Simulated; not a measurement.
# ClF2H3HfOSi: molecular dynamics, part 2 of 2

The plan is to follow the molecule's vibrations and see whether its bonds hold. The start is relaxed first. Runs: 250 steps of 0.25 fs under a Langevin thermostat at 300 K; 250 steps of 1 fs under a Langevin thermostat at 500 K.

RKS PBE/def2-SVP.

## 9. The trajectory

One step in 13; energies are changes from step 0:

```
time (fs)  T (K)  potential energy change (meV/atom)
      0.0    444                                 0.0
     13.0    592                                -3.0
     26.0    505                                24.9
     39.0    779                                 0.4
     52.0    587                                 5.1
     65.0    577                                -6.3
     78.0    568                                11.1
     91.0    653                               -17.2
    104.0    449                                12.3
    117.0    785                               -10.8
    130.0    490                                43.8
    143.0    772                                -1.4
    156.0    382                                35.2
    169.0    519                                22.5
    182.0    565                                29.3
    195.0    795                                11.2
    208.0    589                                29.0
    221.0    706                                12.4
    234.0    688                                 3.5
    247.0    568                                17.0
    250.0    636                                 1.8
```

time (fs), T (K) and a bar:
```
      0.0        444 #####
     11.0        571 #############
     22.0        579 ##############
     33.0        443 #####
     43.0        784 ###########################
     54.0        546 ############
     65.0        577 ##############
     76.0        574 #############
     87.0        578 ##############
     98.0        560 #############
    109.0        508 #########
    120.0        775 ###########################
    130.0        490 ########
    141.0        797 ############################
    152.0        367 
    163.0        566 #############
    174.0        570 #############
    185.0        545 ############
    196.0        828 ##############################
    207.0        557 ############
    217.0        757 #########################
    228.0        793 ############################
    239.0        562 #############
    250.0        636 ##################
```

Maxima of the velocity power spectrum (cm⁻¹, relative height; resolution about 270 cm⁻¹): 700 (65), 2170 (29).

## 10. Frames from the trajectory

Extended XYZ, with forces in eV/Å:

```xyz
9
time_fs=31.0 T=410 dE=0.3403
Hf   -0.047    0.058   -0.124    3.627   -0.175   -0.602
O    -0.855   -0.159    1.525    0.158    0.959    0.896
Si   -1.366   -0.464    3.043   -2.010   -2.455    1.825
H    -2.272   -1.680    2.646    0.198    0.650    0.704
H    -0.389   -1.087    4.064    0.013    0.658   -0.602
H    -2.228    0.593    3.730    0.482   -0.006   -0.395
F     1.931    0.085    0.268   -1.740   -0.120   -0.497
Cl   -0.774    2.025   -1.020   -0.506    1.342   -0.620
F    -0.754   -1.399   -1.083   -0.221   -0.852   -0.708
9
time_fs=62.0 T=475 dE=-0.0365
Hf    0.007    0.058   -0.136   -1.554    1.167    0.259
O    -1.004   -0.057    1.545    0.345   -0.599   -1.206
Si   -1.531   -0.494    3.081    1.329    0.636    0.802
H    -2.164   -1.816    3.331   -0.197   -0.323   -0.429
H    -0.171   -0.547    3.864   -0.991    0.165   -0.131
H    -2.502    0.586    3.469    0.095   -0.058    0.215
F     1.862    0.104    0.325    0.159   -0.259   -0.114
Cl   -0.611    2.291   -0.925    0.347   -1.049    0.228
F    -0.678   -1.301   -1.347    0.466    0.320    0.375
9
time_fs=94.0 T=693 dE=-0.2377
Hf   -0.008    0.124   -0.119    0.162    0.247    1.555
O    -0.919   -0.186    1.608   -0.003   -0.106    0.170
Si   -1.630   -0.387    3.181    1.207   -0.398   -0.743
H    -2.138   -1.811    3.279   -0.046    0.248   -0.020
H    -0.559   -0.230    4.302   -0.589    0.113   -0.654
H    -2.729    0.608    3.244   -0.201    0.175    0.229
F     1.877    0.008    0.240   -0.216   -0.040   -0.092
Cl   -0.431    2.331   -0.805   -0.087    0.185   -0.109
F    -0.424   -1.100   -1.512   -0.228   -0.426   -0.336
9
time_fs=125.0 T=660 dE=0.1759
Hf   -0.075    0.177   -0.084    3.085   -1.800   -0.866
O    -0.956   -0.283    1.540   -0.682    0.467    1.625
Si   -1.705   -0.187    3.121    1.846   -1.264   -0.931
H    -2.148   -1.624    3.140   -0.227    0.138    0.661
H    -0.711    0.215    4.262   -0.561   -0.293   -0.776
H    -2.777    0.765    3.018   -0.945    0.796    0.063
F     1.880    0.051    0.240   -1.688    0.142   -0.018
Cl   -0.276    2.382   -0.677   -0.396    1.270   -0.357
F    -0.158   -1.123   -1.546   -0.431    0.544    0.599
9
time_fs=156.0 T=382 dE=0.3167
Hf   -0.082    0.179   -0.084   -1.188    1.676    0.619
O    -1.137   -0.292    1.516    0.108   -0.448   -0.494
Si   -1.812    0.020    3.053    1.860    0.761   -0.283
H    -2.705   -0.998    3.710    0.487   -0.309   -0.049
H    -0.531    0.621    3.777   -1.148   -0.793    0.049
H    -2.668    1.140    2.753   -0.905    0.998    0.056
F     1.713    0.243    0.378    1.373   -0.238    0.611
Cl   -0.174    2.577   -0.675   -0.312   -1.143    0.103
F    -0.053   -1.152   -1.430   -0.274   -0.504   -0.611
9
time_fs=188.0 T=768 dE=0.1389
Hf   -0.052    0.183   -0.056   -0.588    1.280    0.708
O    -1.202   -0.224    1.488    0.891    0.551   -0.573
Si   -1.858    0.254    2.970   -0.452   -2.073    0.885
H    -2.899   -0.901    3.195    0.803    0.598    0.342
H    -0.878    0.470    4.196   -0.554   -0.204   -1.109
H    -2.728    1.376    2.753   -0.433    1.332   -0.127
F     1.665    0.344    0.713    0.587   -0.397    0.147
Cl   -0.175    2.532   -0.687   -0.277   -0.879    0.018
F    -0.216   -1.183   -1.383    0.024   -0.207   -0.292
9
time_fs=219.0 T=824 dE=0.0414
Hf   -0.017    0.203   -0.006    1.156   -0.359    0.983
O    -1.259   -0.028    1.441   -0.184    0.581   -0.427
Si   -2.045    0.326    2.872    0.403   -1.992    2.201
H    -3.076   -0.852    2.980    0.416    0.993    0.055
H    -0.993    0.166    4.071   -0.776    0.010   -1.040
H    -2.598    1.665    3.194   -0.274    0.392   -0.625
F     1.665    0.231    0.991   -0.676   -0.186   -0.714
Cl   -0.267    2.361   -0.826   -0.153    0.586   -0.363
F    -0.284   -1.208   -1.284    0.088   -0.025   -0.070
9
time_fs=250.0 T=636 dE=0.0158
Hf    0.025    0.191    0.072   -0.926    1.185    0.959
O    -1.334    0.201    1.468   -0.571   -0.567    0.476
Si   -2.214    0.432    2.948    2.222    0.590    0.522
H    -3.502   -0.268    3.242   -0.109   -0.172   -0.535
H    -1.237    0.026    4.168   -0.854    0.296   -1.151
H    -2.341    1.946    2.941   -0.305   -0.332    0.195
F     1.634   -0.086    1.068    0.318    0.065   -0.115
Cl   -0.373    2.317   -0.988    0.326   -0.413    0.139
F    -0.278   -1.214   -1.155   -0.101   -0.652   -0.489
```

On run 2: Against a set 500 K the second half averages 626 K with a spread of 125 K. In 250 fs the run doesn't reach equilibrium. No bond forms or breaks.

## 11. Summary of results

This closing draws on all 2 parts.

| quantity | value |
| --- | --- |
| relaxation of the start | 10 moves, 0.663 eV lower |
| run 1: length | 250 steps of 0.25 fs |
| run 1: temperature, first and last step | 267 and 255 K |
| run 1: temperature, second half | mean 314 K, from 210 to 528 K |
| run 1: potential energy, second half | +24 meV/atom from this run's first step |
| run 1: bonds formed or broken | 0 |
| run 2: length | 250 steps of 1 fs |
| run 2: temperature, first and last step | 444 and 636 K |
| run 2: temperature, second half | mean 626 K, from 313 to 900 K |
| run 2: potential energy, second half | +19 meV/atom from this run's first step |
| run 2: bonds formed or broken | 0 |

**Reading.** Mean temperatures of the second halves: 314 K, 626 K. No bond formed or broke in any run. Averages from a run of 250 fs with 9 atoms are rough. The nuclei move classically, without zero-point motion, which matters most for hydrogen.

Wall times with 9 atoms in the input: PBE/def2-SVP relaxation, 28 s; PBE/def2-SVP dynamics (2 runs), 7.4 to 7.5 min each. They ran on 4 threads of Arm Neoverse V2. Launch command: `dft run input.yaml --threads 4 --pin off --max-ram 5120MiB --backend cpu --events-out ev --progress --plain --runs-dir out`. This isn't a like-for-like benchmark. The hosts were shared with other jobs. The program was a development build.
